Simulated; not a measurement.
# Ga4P4CO: the cost of one run

Program: an electronic-structure code. Level of theory: DFT PBE+D3(BJ), scalar-relativistic, plane waves, PAW. These are calculated values, not measurements.

9 further runs of the same task are left out: 1 that didn't finish, 8 set aside as unsound or not needed. Runs told in other sessions of the task aren't counted.

**1. Starting point**

The structure is monoclinic, space group Cm (No. 8). The conventional cell has a = 13.445 Å, b = 7.762 Å, c = 18.397 Å, α = 90.00°, β = 90.00°, γ = 90.00°. Around Ga (site symmetry m) lie 3 P at 2.28 Å. Around Ga (site symmetry 1) lie 3 P at 2.28 Å. Ga (site symmetry m) is surrounded by 1 C at 2.03 Å and 3 P at 2.28 Å. Around P (site symmetry m) lie 3 Ga at 2.28 Å. P (site symmetry 1) is surrounded by 3 Ga at 2.28 Å. C (site symmetry m) is surrounded by 1 O at 1.16 Å and 1 Ga at 2.03 Å. O (site symmetry m) is surrounded by 1 C at 1.16 Å.

As a file:

```
CELL_PARAMETERS angstrom
7.76242 0.00000 0.00000
-3.88121 6.72245 0.00000
0.00000 0.00000 18.39681
ATOMIC_POSITIONS crystal
Ga 0.16667 0.33333 0.23900
Ga 0.16667 0.83333 0.23900
Ga 0.66667 0.33333 0.23900
Ga 0.66667 0.83333 0.23900
P 0.33333 0.16667 0.21743
P 0.33333 0.66667 0.21743
P 0.83333 0.16667 0.21743
P 0.83333 0.66667 0.21743
C 0.75000 0.75000 0.33086
O 0.75000 0.75000 0.39392
```

This is the geometry of the first run shown, built on a cell relaxed beforehand with the same method.

**2. What is varied**

Atoms count from 1 in the order of the input.

CO stands on one site of a rigid substrate at a fixed height and bond length while its axis is turned; the height is held at 1.69 Å.

First coordinate, tilt of the C9-O10 axis from the surface normal: 7 values from 0 to 90 °. Second coordinate, azimuth of the C9-O10 axis from the long diagonal of the hexagonal surface cell: 12 values from 0 to 330 °, periodic.

Nothing else is relaxed. Points are written as (first, second).

**3. The run at (0°, 0°)**

The cell repeats along c, and a dipole correction in the vacuum removes the field between the copies.

Contents of input.yaml:

```yaml
crystal:
  lattice:
    - [7.7624158695, 0.0, 0.0]
    - [-3.8812079347, 6.7224493377, 0.0]
    - [0.0, 0.0, 18.3968054313]
  atoms:
    - { symbol: Ga, position: [0.1666666667, 0.3333333333, 0.2389983113] }
    - { symbol: Ga, position: [0.1666666667, 0.8333333333, 0.2389983113] }
    - { symbol: Ga, position: [0.6666666667, 0.3333333333, 0.2389983113] }
    - { symbol: Ga, position: [0.6666666667, 0.8333333333, 0.2389983113] }
    - { symbol: P, position: [0.3333333333, 0.1666666667, 0.2174290539] }
    - { symbol: P, position: [0.3333333333, 0.6666666667, 0.2174290539] }
    - { symbol: P, position: [0.8333333333, 0.1666666667, 0.2174290539] }
    - { symbol: P, position: [0.8333333333, 0.6666666667, 0.2174290539] }
    - { symbol: C, position: [0.75, 0.75, 0.3308620866] }
    - { symbol: O, position: [0.75, 0.75, 0.3939165122] }
basis:
  ecutwfc: 420
kpoints:
  mp_grid: { grid: [6, 6, 1] }
hamiltonian:
  xc: pbe
  pseudopotentials: { kind: paw, paw: { folder: soft_1 } }
  dispersion: d3bj
scf:
  occupations: { method: gaussian, width: 0.05 }
output:
  forces: true
  eigenvalues: true
efield:
  axis: 3
  dipole_correction: true
  ramp_width: 0.04
```

On the command line:

```sh
$ dft run input.yaml --threads 1 --pin off --max-ram 3072MiB --backend cpu --events-out ev --progress --plain --runs-dir out
```

**Question.** How long does this run take on 1 thread of Arm Neoverse V2, shared host, and how much memory does it need?

About 78 s, with a peak of 1.1 GiB.
